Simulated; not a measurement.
# GdCo2B2 (ThCr2Si2 type): how the settings move a calculation, part 2 of 2

Aim: see which settings change the result for GdCo2B2 (ThCr2Si2 type), by how much, and at what cost.

Reference level DFT PBE+U, scalar-relativistic, plane waves, PAW. The steps go on from the part before.

### 4 Changing settings: ecutwfc 25.7 Ry, basis.precision f64, eigensolver.kind davidson, lower_state_search left out

The input, input.yaml:

```yaml
crystal:
  lattice:
    - [-1.779067856009, 1.779067856009, 4.809945808976]
    - [1.779067856009, -1.779067856009, 4.809945808976]
    - [1.779067856009, 1.779067856009, -4.809945808976]
  atoms:
    - { symbol: Gd, position: [-8.841587027181e-19, -8.841587027181e-19, -5.777292149608e-34], spin: 7.0 }
    - { symbol: Co, position: [0.75, 0.25, 0.5], spin: -1.5 }
    - { symbol: Co, position: [0.25, 0.75, 0.5], spin: -1.5 }
    - { symbol: B, position: [0.3438843509279, 0.3438843509279, -5.49744331706e-34] }
    - { symbol: B, position: [0.6561156490721, 0.6561156490721, -7.342018624937e-34] }
basis:
  ecutwfc: "25.7 Ry"
  ecutrho_ratio: 4
  precision: f64
kpoints:
  mp_grid: { grid: [10, 10, 10] }
hamiltonian:
  xc: pbe
  hubbard: { sites: [{ species: Gd, l: f, u_eff: 6.0 }] }
scf:
  occupations: { method: gaussian, width: 0.05 }
  eigensolver: { kind: davidson }
output:
  forces: true
  stress: true
magnetization:
  spin_polarized: true
```

Started as:

```console
$ dft run input.yaml --threads 8 --pin off --max-ram 12288MiB --backend cpu --events-out ev --progress --plain --runs-dir out
```

Log:

```text
Warning: basis.ecutwfc = 349.6663132609458 eV is below the records' recommended 420 eV, and the density's cutoff is lower with it unless basis.ecutrho_ratio is high enough to keep the records' density cutoff: compare with a run at a higher cutoff
Warning: basis.ecutrho_ratio = 4 (ecutrho = 1398.6652530437832 eV) is below the records' recommended 1680 eV
Warning: RAYON_NUM_THREADS=8 ignored (pool sized by the plan → 8); use --threads N
basis.fft_grid_basis auto: the FFT boxes are laid along the combinations [[1, 0, 1], [0, 1, 1], [0, 0, 1]] of the cell's own vectors, 3.558, 3.558 and 5.428 Å long. The dense box has 24×24×36 points. Along the cell's own vectors, as sized, it would have 36×36×36, 2.25 times as many. Of the 16 symmetry operations that the crystal satisfies within crystal.symmetry.tolerance (time reversal apart; of a slab, those that keep its plane) the dense box along the cell's own vectors carries 16, and the one as laid loses 12 of those. basis.fft_grid_basis: typed keeps the cell's own vectors: state it where this run's energies or levels are differenced outside the engine with another run's, or held beside a run that keeps those vectors.
Gd: projections on atomic orbitals take those of the free atom [Kr 4d10] 4f7 5s2 5p6 5d1 6s2, of charge +0.00 (hamiltonian.pseudopotentials.projection_atoms); the dataset's partial waves leave at most 2.5e-4 of an orbital's norm unspanned inside its sphere
Co: projections on atomic orbitals take those of the free atom [Ne] 3s2 3p6 3d7 4s2, of charge +0.00 (hamiltonian.pseudopotentials.projection_atoms); the dataset's partial waves leave at most 1.4e-6 of an orbital's norm unspanned inside its sphere
B: projections on atomic orbitals take those of the free atom [He] 2s2 2p1, of charge +0.00 (hamiltonian.pseudopotentials.projection_atoms); the dataset's partial waves leave at most 3.0e-9 of an orbital's norm unspanned inside its sphere
Engine: dft, aarch64-unknown-linux-gnu
Pseudopotentials: kind: paw
Pseudopotential: Gd, paw, valence charge 18, recommended cutoff 420 eV (normal), Gd.paw
Pseudopotential: Co, paw, valence charge 17, recommended cutoff 420 eV (normal), Co.paw
Pseudopotential: B, paw, valence charge 3, recommended cutoff 420 eV (normal), B.paw
Functional definition: PBE
  parameter kappa = 0.804
  parameter beta = 0.06672455060314922
  exchange = pbe_x(kappa = kappa, mu = beta*pi^2/3)
  correlation = pbe_c(beta = beta)
davidson cushion auto → off  (block headroom 10 ≥ Hubbard manifold empty extent 4; pin scf.eigensolver.cushion to override)
Crystal: 5 atoms, lattice volume = 60.895 Å³
Basis set: ecut = 349.6663132609458 eV, 915 PW (Γ), FFT grids on a1+a3, a2+a3, a3, exchange–correlation on 48×48×72 points (8 copies of the dense FFT grid, shifted against one another)
Bands: 42, of which v1, the nominal top of the filled ones, is band 29 counted from 1 (28 counted from 0)
Symmetry: 16 space group operations
Space group: I4/mmm (ITA 139), of the structure as read, at distance tolerance 3.9e-5 Å
Magnetic group: BNS 139.531 (UNI 1191), of the structure as read, at distance tolerance 3.9e-5 Å
k-points: 102 of 1000
Non-local potential: Gd, projectors of the file, l = 0: 3, l = 1: 2, l = 2: 2, l = 3: 3
Non-local potential: Co, projectors of the file, l = 0: 3, l = 1: 2, l = 2: 3, l = 3: 1
Non-local potential: B, projectors of the file, l = 0: 2, l = 1: 2, l = 2: 1
PAW form: soft (Blöchl's): semilocal exchange-correlation on the pseudo side does not see the compensation charge
PAW one-centre angular grid: Gd, 590 points (default); XC on 64 Gauss nodes
PAW one-centre angular grid: Co, 590 points (default); XC on 64 Gauss nodes
PAW one-centre angular grid: B, 110 points (default); XC on 64 Gauss nodes
Initial density: superposition of atomic densities (chi_scale 0.1, normalization cell, long waves kept (reshape's long-wave potential 0.00 eV rms))
Starting moments: Σ|m| = 3 μB on 2 of 5 sites
Initial wavefunctions: pseudopotential atomic-orbital guess
Functional: x = pbe(κ = 0.804, μ = 0.2195149727645171), c = pbe(β = 0.06672455060314922)
iter 1 solved again at ethr=4.66e-2 eV; its pass at ethr=1.00e-1 eV (dr2=2.71e1 eV) is discarded
SCF iter   1: F=—  HF=-19900.785206 eV  |F-HF|=—  |Δ(HF+E_count)|=         —  Δρ=1.88e-1 (↑8.96e-2 ↓1.88e-1)  dr2=3.13e1  dr2_m=1.96e0  M=5.827 μB ∫|m|=8.814 μB  β_m=0.30  ethr=4.66e-2  ⟨swp⟩=2.0  Hψ=39884  notcnv=0
preconditioner: auto → Kerker (q_TF=auto, 2.706 Å⁻¹)  [metal: Δε(μ)=0.005 eV  Ē_g=10.677 eV  σ=0.050 eV  W_gap=0.05  n_scr=24 (ndim 8)  ℏωp=30.1 eV  f_vac=0.000  D(μ)=4.77/eV (n_scr^D=52)]
spin=Collinear: Kerker preconditioning applied to the charge; magnetization (m = ρ↑ − ρ↓) channel mixes plain (no charge-response kernel on spin).
SCF iter   2: F=—  HF=-19899.202699 eV  |F-HF|=—  |Δ(HF+E_count)|=    1.58e0  Δρ=1.42e-1 (↑1.42e-1 ↓4.24e-2)  dr2=1.34e1  dr2_m=2.54e0  M=6.421 μB ∫|m|=8.105 μB  β_m=0.26  ethr=4.66e-2  ⟨swp⟩=3.1  Hψ=19042  notcnv=0
SCF iter   3: F=—  HF=-19898.418436 eV  |F-HF|=—  |Δ(HF+E_count)|=   7.84e-1  Δρ=6.75e-2 (↑6.75e-2 ↓6.08e-2)  dr2=1.64e0  dr2_m=2.09e0  M=6.587 μB ∫|m|=8.095 μB  β_m=0.12  ethr=2.30e-2  ⟨swp⟩=2.1  Hψ=17152  notcnv=0
SCF iter   4: F=—  HF=-19898.601699 eV  |F-HF|=—  |Δ(HF+E_count)|=   1.83e-1  Δρ=5.42e-2 (↑4.57e-2 ↓5.42e-2)  dr2=9.27e-1  dr2_m=1.27e0  M=6.694 μB ∫|m|=7.975 μB  β_m=0.27  ethr=2.83e-3  ⟨swp⟩=3.2  Hψ=17577  notcnv=0  defer=3
SCF iter   5: F=—  HF=-19898.767766 eV  |F-HF|=—  |Δ(HF+E_count)|=   1.66e-1  Δρ=2.24e-2 (↑2.24e-2 ↓2.24e-2)  dr2=2.26e-1  dr2_m=2.42e-1  M=6.913 μB ∫|m|=7.683 μB  β_m=0.57  ethr=1.60e-3  ⟨swp⟩=3.8  Hψ=18911  notcnv=0  defer=8
SCF iter   6: F=—  HF=-19898.776433 eV  |F-HF|=—  |Δ(HF+E_count)|=   8.67e-3  Δρ=2.07e-2 (↑2.07e-2 ↓1.22e-2)  dr2=5.76e-1  dr2_m=1.91e-2  M=7.214 μB ∫|m|=7.379 μB  β_m=0.78  ethr=3.89e-4  ⟨swp⟩=4.3  Hψ=25449  notcnv=0
SCF iter   7: F=—  HF=-19898.748881 eV  |F-HF|=—  |Δ(HF+E_count)|=   2.76e-2  Δρ=9.92e-3 (↑9.92e-3 ↓5.49e-3)  dr2=1.16e-1  dr2_m=4.77e-3  M=7.187 μB ∫|m|=7.370 μB  β_m=0.76  ethr=3.89e-4  ⟨swp⟩=2.8  Hψ=17661  notcnv=0
iter 8 solved again at ethr=6.14e-6 eV; its pass at ethr=2.01e-4 eV (dr2=3.56e-3 eV) is discarded
SCF iter   8: F=—  HF=-19898.740760 eV  |F-HF|=—  |Δ(HF+E_count)|=   8.12e-3  Δρ=2.46e-3 (↑1.27e-3 ↓2.46e-3)  dr2=5.17e-3  dr2_m=5.22e-4  M=7.155 μB ∫|m|=7.359 μB  β_m=0.88  ethr=6.14e-6  ⟨swp⟩=3.6  Hψ=33682  notcnv=0  defer=17
SCF iter   9: F=—  HF=-19898.741035 eV  |F-HF|=—  |Δ(HF+E_count)|=   2.75e-4  Δρ=9.93e-4 (↑9.89e-4 ↓9.93e-4)  dr2=2.02e-3  dr2_m=4.03e-5  M=7.144 μB ∫|m|=7.363 μB  β_m=0.94  ethr=6.14e-6  ⟨swp⟩=2.1  Hψ=14588  notcnv=0  defer=3
SCF iter  10: F=—  HF=-19898.740881 eV  |F-HF|=—  |Δ(HF+E_count)|=   1.54e-4  Δρ=3.28e-4 (↑3.28e-4 ↓2.97e-4)  dr2=2.32e-4  dr2_m=2.18e-6  M=7.144 μB ∫|m|=7.364 μB  β_m=0.89  ethr=3.48e-6  ⟨swp⟩=2.5  Hψ=15777  notcnv=0
SCF iter  11: F=—  HF=-19898.740865 eV  |F-HF|=—  |Δ(HF+E_count)|=   1.58e-5  Δρ=1.18e-4 (↑1.18e-4 ↓1.18e-4)  dr2=2.25e-5  dr2_m=2.02e-7  M=7.146 μB ∫|m|=7.365 μB  β_m=0.95  ethr=4.00e-7  ⟨swp⟩=2.7  Hψ=14805  notcnv=0
Initial density: handed on by an earlier stage of this run
Starting moments: Σ|m| = 3 μB on 2 of 5 sites; this step starts from the density that it was given
iter 1 solved again at ethr=4.12e-8 eV; its pass at ethr=1.72e-6 eV (dr2=2.39e-5 eV) is discarded
SCF iter   1: F=—  HF=-19898.740869 eV  |F-HF|=—  |Δ(HF+E_count)|=         —  Δρ=1.36e-4 (↑1.29e-4 ↓1.36e-4)  dr2=2.97e-5  dr2_m=1.52e-7  M=7.145 μB ∫|m|=7.365 μB  ethr=4.12e-8  ⟨swp⟩=5.8  Hψ=78593  notcnv=0
iteration 1: the SCF starts in the orbital order of the open f shells that the search before it chose, by its bands or by converging an SCF in each of two, with that order's moments; no other order was found more than 0.2 meV higher (one found slightly lower counts as degenerate)
preconditioner: auto → Kerker (q_TF=auto, 2.706 Å⁻¹)  [metal: Δε(μ)=0.006 eV  Ē_g=10.634 eV  σ=0.050 eV  W_gap=0.07  n_scr=24 (ndim 8)  ℏωp=30.1 eV  f_vac=0.000  D(μ)=2.35/eV (n_scr^D=24)]
spin=Collinear: Kerker preconditioning applied to the charge; magnetization (m = ρ↑ − ρ↓) channel mixes plain (no charge-response kernel on spin).
SCF iter   2: F=—  HF=-19898.741052 eV  |F-HF|=—  |Δ(HF+E_count)|=         —  Δρ=1.05e-3 (↑1.05e-3 ↓1.05e-3)  dr2=2.25e-3  dr2_m=9.72e-7  M=7.142 μB ∫|m|=7.362 μB  β_m=0.30  ethr=4.12e-8  ⟨swp⟩=4.5  Hψ=22354  notcnv=0
Mixer restart at iter 2: flushing history
SCF iter   3: F=—  HF=-19898.740922 eV  |F-HF|=—  |Δ(HF+E_count)|=   1.30e-4  Δρ=6.08e-4 (↑6.00e-4 ↓6.08e-4)  dr2=5.18e-4  dr2_m=1.59e-7  M=7.145 μB ∫|m|=7.365 μB  β_m=0.25  ethr=4.12e-8  ⟨swp⟩=4.9  Hψ=22934  notcnv=0
SCF iter   4: F=—  HF=-19898.740870 eV  |F-HF|=—  |Δ(HF+E_count)|=   5.23e-5  Δρ=4.86e-5 (↑4.86e-5 ↓4.86e-5)  dr2=1.58e-5  dr2_m=8.46e-9  M=7.144 μB ∫|m|=7.364 μB  β_m=0.53  ethr=4.12e-8  ⟨swp⟩=4.0  Hψ=20086  notcnv=0
SCF iter   5: F=—  HF=-19898.740867 eV  |F-HF|=—  |Δ(HF+E_count)|=   2.88e-6  Δρ=5.54e-5 (↑5.40e-5 ↓5.54e-5)  dr2=4.07e-6  dr2_m=1.55e-8  M=7.145 μB ∫|m|=7.364 μB  β_m=0.77  ethr=2.72e-8  ⟨swp⟩=3.0  Hψ=16764  notcnv=0
SCF iter   6: F=—  HF=-19898.740867 eV  |F-HF|=—  |Δ(HF+E_count)|=   8.19e-8  Δρ=2.75e-5 (↑2.68e-5 ↓2.75e-5)  dr2=1.21e-6  dr2_m=7.40e-9  M=7.145 μB ∫|m|=7.364 μB  β_m=0.72  ethr=7.02e-9  ⟨swp⟩=2.0  Hψ=14503  notcnv=0
iter 7 solved again at ethr=8.91e-11 eV; its pass at ethr=2.09e-9 eV (dr2=5.17e-8 eV) is discarded
SCF iter   7: F=—  HF=-19898.740867 eV  |F-HF|=—  |Δ(HF+E_count)|=   1.20e-7  Δρ=5.07e-6 (↑5.07e-6 ↓4.99e-6)  dr2=5.74e-8  dr2_m=6.40e-10  M=7.145 μB ∫|m|=7.364 μB  β_m=0.69  ethr=8.91e-11  ⟨swp⟩=3.6  Hψ=32569  notcnv=0
SCF iter   8: F=-19898.740867 eV  HF=-19898.740867 eV  |F-HF|=6.46e-8  |Δ(HF+E_count)|=   5.30e-9  Δρ=6.31e-6 (↑6.31e-6 ↓6.29e-6)  dr2=7.83e-8  dr2_m=1.73e-10  M=7.145 μB ∫|m|=7.364 μB  ethr=8.91e-11  ⟨swp⟩=2.0  Hψ=14501  notcnv=0
SCF 1 converged in 8 iterations: F = -19898.740867 eV  dr2 = 7.83e-8
  Residual-converged pass: ⟨swp⟩=2.6  Hψ=14787  notcnv=0  max |occ|·‖R‖ = 6.7e-6 eV (tolerance 6.7e-6 eV)  dr2=7.93e-8  dr2_m=1.80e-10  dr2_onsite=1.69e-8  max |Δocc| = 5.8e-11
SCF converged after 19 iterations (11 of them in the search for the orbital order of the open f shells)
Magnetization: 7.1450 μB (32.5725 up, 25.4275 down)
Absolute magnetization: 7.3645 μB (∫|ρ↑−ρ↓|, with the PAW one-centre terms)
Spin contamination: 0.0346 ħ² per cell (⟨S²⟩ above its minimum at these occupations)
Per-site moments (μB) at R_I (Å): [(7.07080144510029, 1.2086753324609205), (-0.03864124198202775, 0.8230150866302303), (-0.03864124198202808, 0.8230150866302303), (-0.010722455807378354, 0.8230150866302303), (-0.010722455807377592, 0.8230150866302304)]
Free energy (F): -19898.740867 eV
Harris-Foulkes:  -19898.740867 eV  (|F-HF|=6.46e-8)
Internal energy: -19898.737928 eV  (E = F + TS)
E sigma→0 (E₀):  -19898.739397 eV
Entropy (-TS):   -0.002939 eV (-0.588 meV/atom)
Fermi energy:    15.608880 eV
--- Per-component energies (eV) ---
  E_band       = -527.959359
  E_kinetic    = 1415.736808
  E_local      = -9217.784522  (includes V_loc(G=0)·N_el)
  E_nonlocal   = 1218.512156
  E_hartree    = 3958.651163
  E_xc         = -620.088401
  E_vxc        = -745.699300  (∫ρ·V_xc dr)
  E_hubbard    = 0.096705  (on-site DFT+U / exact-exchange correction)
  E_vhub       = -20.869222  (the Hubbard potential's part of the band-sum identity)
  E_paw        = -9639.308266  (= ΣΔE_a)
  E_vpaw       = -1095.127346  (= ΣTr[D̂ρ^β])
  E_aug_tail   = 0.001468  (compensation charges beyond the density's cutoff)
  E_ewald      = -7014.555037
  E_smearing   = -0.002939  (= −TS)
  E_closure    = -0.000000  (closes the sum)
  Σ components = -19898.740867   (vs F -19898.740867, Δ=0.00e0)
--- Forces (eV/Å), atoms counted from 1 ---
  atom   1  Gd    -0.00000000     0.00000000    -0.00000000
  atom   2  Co    -0.00000000     0.00000000    -0.00000000
  atom   3  Co     0.00000000     0.00000000     0.00000000
  atom   4  B      0.00000000     0.00000000     0.02563689
  atom   5  B     -0.00000000    -0.00000000    -0.02563689
  max |Σ_I F_I| component: 1.39e-17 eV/Å
--- Stress (GPa, compression-positive) ---
        0.142236      -0.000000       0.000000
       -0.000000       0.142236      -0.000000
        0.000000      -0.000000       0.235290
  P = ⅓ Tr σ = 0.1733 GPa (1.733 kbar)
Occupation matrices written to <dir>
```

Run time: 15 s. Hardware: 8 threads of Arm Neoverse V1, shared host; peak memory 0.72 GiB.

Changing the cutoff, arithmetic precision, solver and search for lower states moves the energy by +31.3 meV/atom, and the largest force goes from 0.00 to 0.03 eV/Å. The log warns that the cutoff is under what these potentials recommend, so the shift holds truncation error.

### 5 Side by side

What follows sums up all 2 parts.

```
                                                                                            run     ending   energy change  pressure (GPa)  gap (eV)  abs. moment (μB)  force (eV/Å)  cycles  time
                                                                                      reference  converged               0             0.1      0.00              7.36          0.00       -  36 s
                         1: dr2_threshold 1.0e-09, accuracy medium, lower_state_search left out  converged    0.0 meV/atom             0.1      0.00              7.36          0.00      20  19 s
2: ecutwfc 25.7 Ry, basis.precision f64, eigensolver.kind davidson, lower_state_search left out  converged  +31.3 meV/atom             0.2      0.00              7.36          0.03      19  15 s
```

Times don't compare one to one where runs were asked for different outputs or read a saved state (see the inputs); cycles may leave out searches for a lower state.

Of the converged runs whose energies compare with the reference's, «ecutwfc 25.7 Ry, basis.precision f64, eigensolver.kind davidson, lower_state_search left out» moves the energy most (+31.3 meV/atom) and «dr2_threshold 1.0e-09, accuracy medium, lower_state_search left out» least (0.0 meV/atom). Run 2 ran under the cutoff that the potentials recommend, as the log warns, so basis error is mixed into its values.
